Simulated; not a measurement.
# BH5O2S (built from SMILES OB(O)S.[H][H]): search for a transition state

Wanted: the transition state of a four-centre ligand exchange (form B1–H6, S2–H5 and break B1–S2, H5–H6). The guess is relaxed with those distances held, a saddle search follows, and vibrations and two downhill relaxations check it.

Method: PBE0-D4, def2-SVP first, then def2-TZVP; program: unnamed code, Gaussian basis.

152 further runs of the same task are left out: 152 set aside as unsound or not needed.

### 1 The system as given

The guess: 9 atoms, charge 0, spin multiplicity 1.

Atoms are counted from 1 here; the program's logs count them from 0.

Bond lengths: B1–O3 1.360 Å, B1–O4 1.352 Å, S2–H7 1.323 Å, O3–H8 0.956 Å, O4–H9 0.954 Å. Angles: O3–B1–O4 122.8°, B1–O3–H8 114.3°, B1–O4–H9 119.7°.

Coordinates:

```xyz
9
charge 0, multiplicity 1
B    -0.1748   -0.3449    0.0025
S     0.9012    1.4251   -0.5590
O    -1.4198    0.0095    0.4192
O     0.0511   -1.3881   -0.8276
H     1.1385    0.4855    0.8898
H     0.6757   -0.4359    1.2450
H     0.0488    2.2394    0.0418
H    -2.1254   -0.5048    0.0305
H     0.9048   -1.4858   -1.2420
```

Distances that are to change: B1–H6 1.51 Å, S2–H5 1.74 Å, B1–S2 2.15 Å, H5–H6 1.09 Å.

### 2 Constrained relaxation of the guess

File hold/in.yaml:

```yaml
crystal:
  periodic: [false, false, false]
  atoms:
    - {symbol: B, position_ang: [-0.174800, -0.344900, 0.002500]}
    - {symbol: S, position_ang: [0.901200, 1.425100, -0.559000]}
    - {symbol: O, position_ang: [-1.419800, 0.009500, 0.419200]}
    - {symbol: O, position_ang: [0.051100, -1.388100, -0.827600]}
    - {symbol: H, position_ang: [1.138500, 0.485500, 0.889800]}
    - {symbol: H, position_ang: [0.675700, -0.435900, 1.245000]}
    - {symbol: H, position_ang: [0.048800, 2.239400, 0.041800]}
    - {symbol: H, position_ang: [-2.125400, -0.504800, 0.030500]}
    - {symbol: H, position_ang: [0.904800, -1.485800, -1.242000]}
basis:
  gaussian: {orbitals: def2-SVP}
hamiltonian: {xc: pbe0, dispersion: d4}
relax: {f_tol: 0.04, max_steps: 150, escape_saddle: false, constraints: [{distance: [0, 5]}, {distance: [1, 4]}, {distance: [0, 1]}, {distance: [4, 5]}]}
```

Command:

```
$ dft run in.yaml --threads 4 --pin off --events-out ev --progress --plain --max-ram 9574MiB
```

The runs that follow: A starting Hessian; Saddle search in the small basis; Saddle search in triple zeta; Checking the order of the point; Relaxing after a step of 0.30 Å one way along the mode; Relaxing after a step of 0.30 Å the other way along the mode.

What does the calculation give? Wanted: imaginary mode; barrier from the start side; barrier from the end side; energy of the step; pairs that change; zero-point energy at the saddle.

**Answer**, as computed:

| quantity | value |
| --- | --- |
| imaginary mode | 1020i cm⁻¹ |
| barrier from the start side | 44.2 kcal/mol |
| barrier from the end side | 36.5 kcal/mol |
| energy of the step | +7.7 kcal/mol |
| pairs that change | B1–H6 formed, S2–H5 formed, B1–S2 broken, H5–H6 broken |
| zero-point energy at the saddle | 1.570 eV |

One imaginary mode, 1020i cm⁻¹, makes this a first-order saddle. Going downhill both ways gives the intended start and end. At PBE0-D4/def2-TZVP the electronic barrier is 44.2 kcal/mol, about 75 kT at 298 K, and the step runs 7.7 kcal/mol uphill. The barrier is thin enough for tunnelling; the leading (Wigner) term alone is a factor of 2.0 at 298 K. The ends are the nearest minima, not always the lowest complexes.

Run times: 160 of the runs behind this (inputs of 2 to 9 atoms) took 0.15 s to 4.5 min of wall time each (median 2.4 s), on 4 threads of AMD EPYC. Among them: PBE0-D4/def2-SVP (5 runs, 9 atoms), 0.86 s to 1.9 min each; PBE0-D4/def2-TZVPP (7 runs, 2 to 9 atoms), 0.15 to 3.6 s each; PBE0-D4/def2-TZVP relaxation (4 runs, 2 to 7 atoms), 0.31 to 15 s each; PBE0-D4/def2-TZVP vibrational analysis (7 runs, 2 to 9 atoms), 0.41 s to 3.4 min each; PBE0-D4/def2-TZVP (2 runs, 9 atoms), 4.3 to 4.5 min each. Each time covers all that its run computed. The hosts were shared, and the program was a development build.
